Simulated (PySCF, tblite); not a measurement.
# C₅H₇BCl₂N₂: geometry, infrared bands and NMR shifts

Aim: predict the infrared bands and NMR shifts of C₅H₇BCl₂N₂ (`[NH3+][B-](Cl)(Cl)c1ccccn1`).

Programs: tblite 0.8.0 and PySCF 2.14.0, with density-fitted response routines of our own. Each step states its level of theory. These are calculated values for one molecule in the gas phase, unless marked as measured. Atoms count from 0, in the outputs and in this text.

## Step 1: The molecule as given

17 atoms, charge 0, multiplicity 1; geometry from: force field or distance geometry start.

Bonds of the start (Å): N0–B1 1.51, B1–Cl2 1.84, B1–Cl3 1.84, B1–C4 1.58, C4–C5 1.38, C5–C6 1.39, C6–C7 1.40, C7–C8 1.39, C8–N9 1.36, N9–C4 1.35, N0–H10 1.06, N0–H11 1.04, N0–H12 1.06, C5–H13 1.07, C6–H14 1.08, C7–H15 1.08, C8–H16 1.09.

## Step 2: Geometry optimisation with GFN2-xTB

What the job is given:

```
{"job": {"kind": "relax", "xc": "GFN2-xTB", "basis": "xTB"}, "charge": 0, "multiplicity": 1}
N     -2.371200    -0.330500    -0.674500
B     -1.687500    -0.000600     0.633100
Cl    -2.214300     1.641300     1.274300
Cl    -1.984900    -1.311000     1.894300
C     -0.129800    -0.033500     0.366600
C      0.524600     1.071800    -0.148900
C      1.894500     1.080800    -0.408900
C      2.585300    -0.104800    -0.120100
C      1.924000    -1.222800     0.384500
N      0.586400    -1.145800     0.612300
H     -2.850100     0.512200    -1.091400
H     -1.650100    -0.661000    -1.339400
H     -3.102600    -1.091200    -0.555200
H     -0.067900     1.948500    -0.338300
H      2.392500     1.955300    -0.797900
H      3.649800    -0.173300    -0.292000
H      2.494300    -2.123300     0.591600
```

Started as:

```sh
> OMP_NUM_THREADS=1 python probes_run.py task.json out
```

The driver reads the jobs from task.json and runs them one after another.

Log:

```text
step      E/eV     max force
  0    -829.35990    3.059
  1    -829.66145    1.423
  2    -829.74878    0.825
  3    -829.79563    0.557
  4    -829.81730    0.356
  5    -829.83424    0.321
  6    -829.84990    0.418
  7    -829.86185    0.336
  8    -829.87030    0.207
  9    -829.87695    0.231
 10    -829.88358    0.231
 11    -829.88861    0.199
 12    -829.89175    0.158
 13    -829.89392    0.122
 14    -829.89559    0.118
 15    -829.89685    0.087
 16    -829.89771    0.076
 17    -829.89845    0.081
 18    -829.89930    0.084
 19    -829.90027    0.092
 20    -829.90113    0.068
 21    -829.90181    0.064
 22    -829.90241    0.069
 23    -829.90300    0.065
 24    -829.90354    0.062
 25    -829.90397    0.057
 26    -829.90435    0.052
 27    -829.90475    0.057
 28    -829.90521    0.059
 29    -829.90565    0.060
 30    -829.90603    0.064
 31    -829.90637    0.069
 32    -829.90667    0.052
 33    -829.90696    0.046
 34    -829.90726    0.049
 35    -829.90758    0.074
 36    -829.90793    0.075
 37    -829.90829    0.059
 38    -829.90865    0.071
 39    -829.90913    0.078
 40    -829.90996    0.122
 41    -829.91150    0.177
 42    -829.91427    0.204
 43    -829.91825    0.224
 44    -829.92315    0.179
 45    -829.92930    0.165
 46    -829.93565    0.255
 47    -829.91792    0.688
 48    -829.94462    0.198
 49    -829.94890    0.157
 50    -829.95627    0.347
 51    -829.96023    0.174
 52    -829.96452    0.120
 53    -829.97115    0.142
 54    -829.97511    0.194
 55    -829.97938    0.210
 56    -829.98705    0.186
 57    -829.99899    0.234
 58    -830.00472    0.264
 59    -830.01372    0.395
 60    -830.02005    0.310
 61    -830.02826    0.217
 62    -830.03740    0.250
 63    -830.04580    0.433
 64    -830.05692    0.218
 65    -830.06515    0.285
 66    -830.07285    0.240
 67    -830.08909    0.240
 68    -830.09631    0.452
 69    -830.09584    0.876
 70    -830.11713    0.358
 71    -830.12332    0.218
 72    -830.13095    0.194
 73    -830.14238    0.238
 74    -830.14814    0.205
 75    -830.15847    0.253
 76    -830.16877    0.258
 77    -830.17593    0.450
 78    -830.18138    0.322
 79    -830.18911    0.182
 80    -830.19618    0.155
 81    -830.20432    0.156
 82    -830.21013    0.253
 83    -830.21366    0.155
 84    -830.21651    0.100
 85    -830.21802    0.080
 86    -830.21940    0.099
 87    -830.22040    0.087
 88    -830.22114    0.080
 89    -830.22177    0.076
 90    -830.22248    0.083
 91    -830.22325    0.106
 92    -830.22429    0.124
 93    -830.22587    0.137
 94    -830.22817    0.186
 95    -830.23105    0.245
 96    -830.23473    0.221
 97    -830.23834    0.148
 98    -830.24178    0.161
 99    -830.24547    0.132
100    -830.24504    0.358
101    -830.25113    0.149
102    -830.25354    0.138
103    -830.25987    0.151
104    -830.26209    0.130
105    -830.27031    0.150
106    -830.27534    0.190
107    -830.28005    0.189
108    -830.28328    0.167
109    -830.28641    0.123
110    -830.28923    0.159
111    -830.29205    0.158
112    -830.29564    0.180
113    -830.29886    0.147
114    -830.30240    0.128
115    -830.30578    0.138
116    -830.30832    0.132
117    -830.31129    0.141
118    -830.31456    0.133
119    -830.31948    0.152
120    -830.32317    0.197
121    -830.32757    0.188
122    -830.33042    0.128
123    -830.33184    0.144
124    -830.33294    0.085
125    -830.33373    0.069
126    -830.33572    0.083
127    -830.33664    0.077
128    -830.33787    0.066
129    -830.33848    0.053
130    -830.33904    0.058
131    -830.33945    0.045
132    -830.33980    0.048
133    -830.34019    0.051
134    -830.34068    0.042
135    -830.34119    0.063
136    -830.34166    0.052
137    -830.34211    0.050
138    -830.34260    0.055
139    -830.34317    0.059
140    -830.34382    0.084
141    -830.34448    0.082
142    -830.34511    0.080
143    -830.34569    0.068
144    -830.34607    0.088
145    -830.34632    0.053
146    -830.34648    0.035
147    -830.34661    0.023
148    -830.34669    0.032
149    -830.34680    0.034
150    -830.34688    0.027
151    -830.34696    0.015
152    -830.34705    0.019
153    -830.34711    0.015
154    -830.34715    0.011
155    -830.34716    0.008
```

The steps of the relaxation: (not every step is listed)

```tsv
step	energy from step 0 (eV)	largest force (eV/Å)
0	0.0000	3.0592
1	-0.3015	1.4229
2	-0.3889	0.8247
3	-0.4357	0.5570
4	-0.4574	0.3558
5	-0.4743	0.3213
6	-0.4900	0.4183
7	-0.5019	0.3358
8	-0.5104	0.2068
22	-0.5425	0.0690
36	-0.5480	0.0753
50	-0.5964	0.3467
64	-0.6970	0.2185
78	-0.8215	0.3222
92	-0.8644	0.1243
106	-0.9154	0.1902
120	-0.9633	0.1969
134	-0.9808	0.0417
148	-0.9868	0.0322
150	-0.9870	0.0274
151	-0.9871	0.0152
152	-0.9871	0.0186
153	-0.9872	0.0152
154	-0.9873	0.0114
155	-0.9873	0.0079
```

Distances of close pairs at the start and the end, largest changes first:

```tsv
bond	before (Å)	after (Å)	change (Å)
N0–B1	1.512	1.613	+0.101
N0–H12	1.062	1.018	-0.044
C8–N9	1.359	1.322	-0.037
N0–H10	1.055	1.018	-0.037
B1–C4	1.581	1.609	+0.028
N0–H11	1.035	1.057	+0.022
C6–C7	1.402	1.386	-0.016
C5–C6	1.394	1.385	-0.010
```

The end geometry stands in the next job.

## Step 3: Harmonic vibrations with GFN2-xTB

What the job is given:

```
{"job": {"kind": "ir", "xc": "GFN2-xTB", "basis": "xTB"}, "charge": 0, "multiplicity": 1}
N     -2.270182    -0.982393    -0.316270
B     -1.747138     0.422437     0.279831
Cl    -2.471685     1.742732    -0.774455
Cl    -2.322670     0.501321     2.023786
C     -0.147876     0.309730     0.145048
C      0.773727     1.280294     0.525102
C      2.126678     1.044153     0.348002
C      2.531491    -0.160199    -0.206310
C      1.553989    -1.075788    -0.557747
N      0.262664    -0.850495    -0.389470
H     -2.849780    -0.851274    -1.142454
H     -1.338474    -1.418643    -0.557884
H     -2.772017    -1.527684     0.381001
H      0.423480     2.206635     0.952602
H      2.855376     1.787417     0.637059
H      3.575241    -0.383315    -0.362371
H      1.810177    -2.032899    -0.995380
```

Log:

```text
mode    cm-1     km/mol
  1      45.8      2.96
  2      71.2      0.52
  3     147.8     23.07
  4     189.4      6.51
  5     202.0      6.13
  6     258.2      0.72
  7     275.5     43.77
  8     309.2      0.00
  9     340.5      6.40
 10     380.5      3.84
 11     444.7      1.46
 12     447.5     35.87
 13     557.0      9.70
 14     602.8      5.61
 15     620.1      8.33
 16     719.4      0.01
 17     735.7     33.67
 18     760.2     15.17
 19     782.1     32.34
 20     857.2     96.49
 21     897.0      0.01
 22     916.4      1.37
 23     938.7      0.01
 24     949.3    197.56
 25    1011.5      8.90
 26    1095.3      1.36
 27    1122.2     30.82
 28    1164.5      3.78
 29    1182.9     12.41
 30    1242.3     95.10
 31    1275.1    443.17
 32    1285.9     59.40
 33    1409.3     13.51
 34    1427.5      9.12
 35    1433.9     26.33
 36    1434.7     64.77
 37    1554.2      9.35
 38    1588.5     40.23
 39    2703.1    795.36
 40    3045.8     41.89
 41    3076.9     21.94
 42    3098.1     54.69
 43    3102.1     13.09
 44    3385.7     38.09
 45    3397.5     21.54
```

Which atoms move in the most intense modes:

```tsv
cm⁻¹	km/mol	atoms
857	96.5	H12 29 %, H10 29 %, B1 25 %, N0 12 %
949	197.6	B1 25 %, H11 17 %, H10 17 %, H12 16 %
1242	95.1	H16 40 %, H13 21 %, C4 13 %
1275	443.2	H11 39 %, H10 12 %, H12 12 %
1286	59.4	N9 24 %, C7 13 %, C4 12 %, C8 11 %
1435	64.8	H11 63 %, H10 21 %, H12 10 %
2703	795.4	H11 93 %
3098	54.7	H15 78 %, H13 11 %
```

## Step 4: NMR shieldings: PBE0/pcSseg-1

The job, as its differences from that of step 3:

```diff
@@ -1,2 +1,2 @@
-{"job": {"kind": "ir", "xc": "GFN2-xTB", "basis": "xTB"}, "charge": 0, "multiplicity": 1}
+{"job": {"kind": "nmr", "xc": "PBE0", "basis": "pcSseg-1"}, "charge": 0, "multiplicity": 1}
 N     -2.270182    -0.982393    -0.316270
```

With the program's defaults for keys left out, this is: GIAO PBE0/pcSseg-1 NMR shielding, non-relativistic, gas phase.

Log:

```text
coarse grid: 16232 points
cycle   1  E = -1248.7675049413  dE =  1.605e+00  |g| = 3.996e-01  |ddm| = 3.935e+00
cycle   2  E = -1248.7808139396  dE = -1.331e-02  |g| = 3.845e-01  |ddm| = 1.077e+00
cycle   3  E = -1248.8154614146  dE = -3.465e-02  |g| = 7.431e-02  |ddm| = 4.615e-01
cycle   4  E = -1248.8164951187  dE = -1.034e-03  |g| = 3.874e-02  |ddm| = 1.061e-01
cycle   5  E = -1248.8168560350  dE = -3.609e-04  |g| = 1.242e-02  |ddm| = 4.423e-02
cycle   6  E = -1248.8168904808  dE = -3.445e-05  |g| = 4.494e-03  |ddm| = 1.481e-02
cycle   7  E = -1248.8168945084  dE = -4.028e-06  |g| = 1.168e-03  |ddm| = 3.912e-03
final grid: 150328 points
cycle   8  E = -1248.8644198165  dE = -6.426e-05  |g| = 8.602e-03  |ddm| = 4.210e-02
cycle   9  E = -1248.8644163915  dE =  3.425e-06  |g| = 9.394e-03  |ddm| = 1.658e-02
cycle  10  E = -1248.8644360902  dE = -1.970e-05  |g| = 1.258e-03  |ddm| = 8.863e-03
cycle  11  E = -1248.8644363599  dE = -2.697e-07  |g| = 4.909e-04  |ddm| = 1.566e-03
cycle  12  E = -1248.8644364165  dE = -5.663e-08  |g| = 1.400e-04  |ddm| = 5.438e-04
cycle  13  E = -1248.8644364210  dE = -4.482e-09  |g| = 4.700e-05  |ddm| = 1.658e-04
cycle  14  E = -1248.8644364215  dE = -5.045e-10  |g| = 1.065e-05  |ddm| = 4.983e-05
converged SCF energy = -1248.8644364215

GIAO shielding tensors (ppm)
atom      isotropic    diamagn.    paramagn.     s11        s22        s33       span
  0 N      193.223     318.238    -125.016    153.748    206.145    219.776     66.029
  1 B      101.944     180.862     -78.919     91.801    103.722    110.307     18.506
  2 Cl     863.091    1147.161    -284.069    751.253    863.573    974.449    223.196
  3 Cl     863.155    1147.159    -284.004    751.688    863.550    974.226    222.538
  4 C       11.734     257.256    -245.523    -90.963    -39.539    165.703    256.666
  5 C       51.819     254.352    -202.533    -64.395     39.514    180.339    244.734
  6 C       42.978     252.885    -209.907    -73.861     20.904    181.890    255.750
  7 C       59.616     258.117    -198.501    -51.718     52.606    177.960    229.677
  8 C       36.891     248.805    -211.913    -67.597     30.672    147.599    215.196
  9 N      -56.655     333.291    -389.946   -284.074   -159.912    274.022    558.096
 10 H       28.819      28.479       0.339     22.275     27.280     36.902     14.627
 11 H       18.855      28.582      -9.727      6.633     15.384     34.549     27.916
 12 H       28.822      28.477       0.345     22.290     27.270     36.907     14.617
 13 H       23.574      31.365      -7.791     19.600     20.824     30.299     10.698
 14 H       23.637      29.874      -6.237     20.307     23.646     26.958      6.651
 15 H       24.339      29.972      -5.633     21.473     24.526     27.019      5.545
 16 H       23.194      30.174      -6.981     18.496     24.167     26.919      8.423
```

Wall time 88 s (1 thread of Arm Neoverse N1, shared host); peak memory 0.98 GiB.

The references, computed at this level on geometries of the same kind, shield at (ppm): 1H TMS 31.72, 13C TMS 186.9, 15N NH3 267.7, 11B BF3·OEt2 100.1, 35Cl HCl 950. Their shielding less the atom's gives the shift. The references are single molecules in the gas phase, so shifts against H2O, NH3, PH3, H3PO4 or CFCl3 are not on the usual liquid scales and can be off by tens of ppm. Atoms listed in one row are averaged.

```tsv
atoms	environment	σ (ppm)	δ (ppm)	δ scaled to CDCl3
C4	substituted aromatic carbon next to a ring nitrogen	11.7	175.2	169.1
C8	aromatic CH next to a ring nitrogen	36.9	150.0	144.5
C6	aromatic CH	43.0	143.9	138.6
C5	aromatic CH	51.8	135.1	129.9
C7	aromatic CH	59.6	127.3	122.3
H16	hydrogen on an aromatic CH next to a ring nitrogen	23.19	8.52	8.14
H13	hydrogen on an aromatic CH	23.57	8.14	7.78
H14	hydrogen on an aromatic CH	23.64	8.08	7.72
H15	hydrogen on an aromatic CH	24.34	7.38	7.06
H10, H11, H12	hydrogen on a donor nitrogen of a Lewis adduct	25.50	6.22	–
N9	pyridine-type ring nitrogen	-56.7	324.4	–
N0	donor nitrogen of a Lewis adduct	193.2	74.5	–
B1	boron bonded to C, 2 Cl, N	101.9	-1.9	–
Cl2, Cl3	chlorine bonded to B	863	87	–
```

The scaled column applies a straight-line fit of computed shieldings to shifts measured in CDCl3, with any fitted terms for Cl, Br or S neighbours (root-mean-square error 0.16 ppm for H, 1.9 ppm for C).

Charges from the same density, by scheme (e):

```tsv
atoms	Mulliken	IAO	Hirshfeld	ESP fit
N0	-0.36	-0.47	-0.12	-0.33
B1	0.54	0.09	0.09	-0.11
Cl2, Cl3	-0.31	-0.22	-0.19	-0.23
C4	0.01	0.02	-0.01	0.48
C5	-0.12	-0.15	-0.04	-0.47
C6	0.01	-0.11	-0.02	0.10
C7	-0.19	-0.18	-0.05	-0.31
C8	0.20	-0.01	0.02	0.12
N9	-0.58	-0.28	-0.12	-0.36
```

Mayer bond orders: N0–B1 0.69, B1–Cl2 0.99, B1–Cl3 0.99, B1–C4 0.85, C4–C5 1.41, C5–C6 1.46, C6–C7 1.41, C7–C8 1.43, C8–N9 1.46, N9–C4 1.29.

Ring of atoms C4, C5, C6, C7, C8, N9: NICS(0) -6.9, NICS(1) -11.1, NICS(1)zz -27.5 ppm (means of both faces).

## Step 5: Outcome

```
                                                                quantity                                  value
                               strongest single infrared mode (GFN2-xTB)                  2703 cm⁻¹, 795 km/mol
                                            zero-point energy (GFN2-xTB)                          75.0 kcal/mol
                                  13C shifts against TMS (PBE0/pcSseg-1)  175.2, 150.0, 143.9, 135.1, 127.3 ppm
  1H shifts against TMS (PBE0/pcSseg-1, means over atoms taken as alike)       8.52, 8.14, 8.08, 7.38, 6.22 ppm
                                  15N shifts against NH3 (PBE0/pcSseg-1)                        324.4, 74.5 ppm
                             11B shifts against BF3·OEt2 (PBE0/pcSseg-1)                               -1.9 ppm
35Cl shifts against HCl (PBE0/pcSseg-1, means over atoms taken as alike)                                 87 ppm
```

**Reading.** Over 155 steps the energy fell by 0.987 eV; of the close pairs, N0–B1 changed most, 1.512 to 1.613 Å. All 45 modes are real, so the xTB geometry is a minimum. The strongest single mode, at 2703 cm⁻¹, moves mainly H11. GFN2-xTB is a fitted tight-binding method: band positions and strengths are rough. Its intensities can rank the bands wrongly. At PBE0/pcSseg-1: The widest tensor belongs to N9: span 558 ppm, with a paramagnetic part of -390 ppm. NICS(1)zz of -28 ppm above the planar ring from C4 marks a diatropic (aromatic) ring current.
